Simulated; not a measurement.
# Zr3Bi2Au: a trial structure relaxed, part 4 of 4

Aim: relax a trial structure of Zr3Bi2Au and see where it ends.

DFT PBE, scalar-relativistic, plane waves, PAW. Earlier steps stand in the parts before.

## Step 6: Variant: xc rpbe

The input, input.yaml:

```yaml
crystal:
  lattice:
    - [3.2819162454, 0.0, 0.0]
    - [-1.6409581227, 2.8422228417, 0.0]
    - [0.0, 0.0, 16.3588674775]
  atoms:
    - { symbol: Zr, position: [0.0, 0.0, 0.8455922594] }
    - { symbol: Zr, position: [0.3333333333, 0.6666666667, 0.0] }
    - { symbol: Zr, position: [0.0, 0.0, 0.1544077406] }
    - { symbol: Bi, position: [0.6666666667, 0.3333333333, 0.3187818497] }
    - { symbol: Bi, position: [0.6666666667, 0.3333333333, 0.6812181503] }
    - { symbol: Au, position: [0.0, 0.0, 0.5] }
basis:
  ecutwfc: 420
kpoints:
  mp_grid: { grid: [12, 12, 4] }
hamiltonian:
  xc: rpbe
scf:
  occupations: { method: gaussian, width: 0.1 }
output:
  forces: true
  eigenvalues: true
  stress: true
```

Command:

```bash
$ dft run input.yaml --threads 1 --pin off --max-ram 2560MiB --backend cpu --events-out ev --progress --plain --runs-dir out
```

Log (excerpt; [...] marks lines left out):

```text
Warning: RAYON_NUM_THREADS=1 ignored (pool sized by the plan → 1); use --threads N
[...]
Pseudopotentials: kind: paw
Pseudopotential: Zr, paw, valence charge 12, recommended cutoff 420 eV (normal), Zr.paw
Pseudopotential: Bi, paw, valence charge 15, recommended cutoff 420 eV (normal), Bi.paw
Pseudopotential: Au, paw, valence charge 19, recommended cutoff 420 eV (normal), Au.paw
Functional definition: RPBE
[...]
Crystal: 6 atoms, lattice volume = 152.594 Å³
[...]
  atom   3  Zr    -0.00000000    -0.00000000     0.02652601
  atom   4  Bi     0.00000000    -0.00000000    -0.00361335
  atom   5  Bi     0.00000000    -0.00000000     0.00361335
  atom   6  Au    -0.00000000    -0.00000000     0.00000000
[...]
--- Stress (GPa, compression-positive) ---
        2.080178       0.000000       0.000000
        0.000000       2.080178       0.000000
        0.000000       0.000000       2.049139
  P = ⅓ Tr σ = 2.0698 GPa (20.698 kbar)
--- Band table (eV; the first three rows and the last of 57) ---
[...]
```

It took 64 s on 1 thread of Intel Xeon at 2.50GHz (Skylake/Cascade Lake), shared host; peak memory 0.63 GiB.

| run | ending | energy change | pressure (GPa) | gap (eV) | force (eV/Å) | cycles | time |
| --- | --- | --- | --- | --- | --- | --- | --- |
| step 5 | converged | - | 0.0 | 0.00 | 0.00 | - | 13 min |
| variant | converged | not comparable | 2.1 | 0.00 | 0.03 | 8 | 64 s |

A change of functional puts the total energy on another scale; the pressure goes from 0.0 to 2.1 GPa and the largest force goes from 0.00 to 0.03 eV/Å. At this fixed cell a higher pressure means that this functional prefers a larger volume than the reference.

## Step 7: Summary of results

This closing draws on all 4 parts. Changes of volume or cell count from the first structure of part 1.

| quantity | value |
| --- | --- |
| symmetry at the end (tolerance 0.05 Å) | space group P-6m2 (No. 187) |
| conventional cell | a = 3.282 Å, b = 3.282 Å, c = 16.359 Å, α = 90.00°, β = 90.00°, γ = 120.00° |
| volume | 25.43 Å³/atom |
| energy over the elements | +0.07 eV/atom |
| gap on the mesh | none (metal) |

What this shows: The space group P-6m2 (No. 187) is kept, and the volume per atom shrinks by 3.1 % from the first guess. The formation energy is positive, so the separate elements lie lower. No finished test with a distortion of lower symmetry is shown, so the end may be a saddle point. Spin-orbit coupling is left out for Au, Bi. Other magnetic orders were not searched.
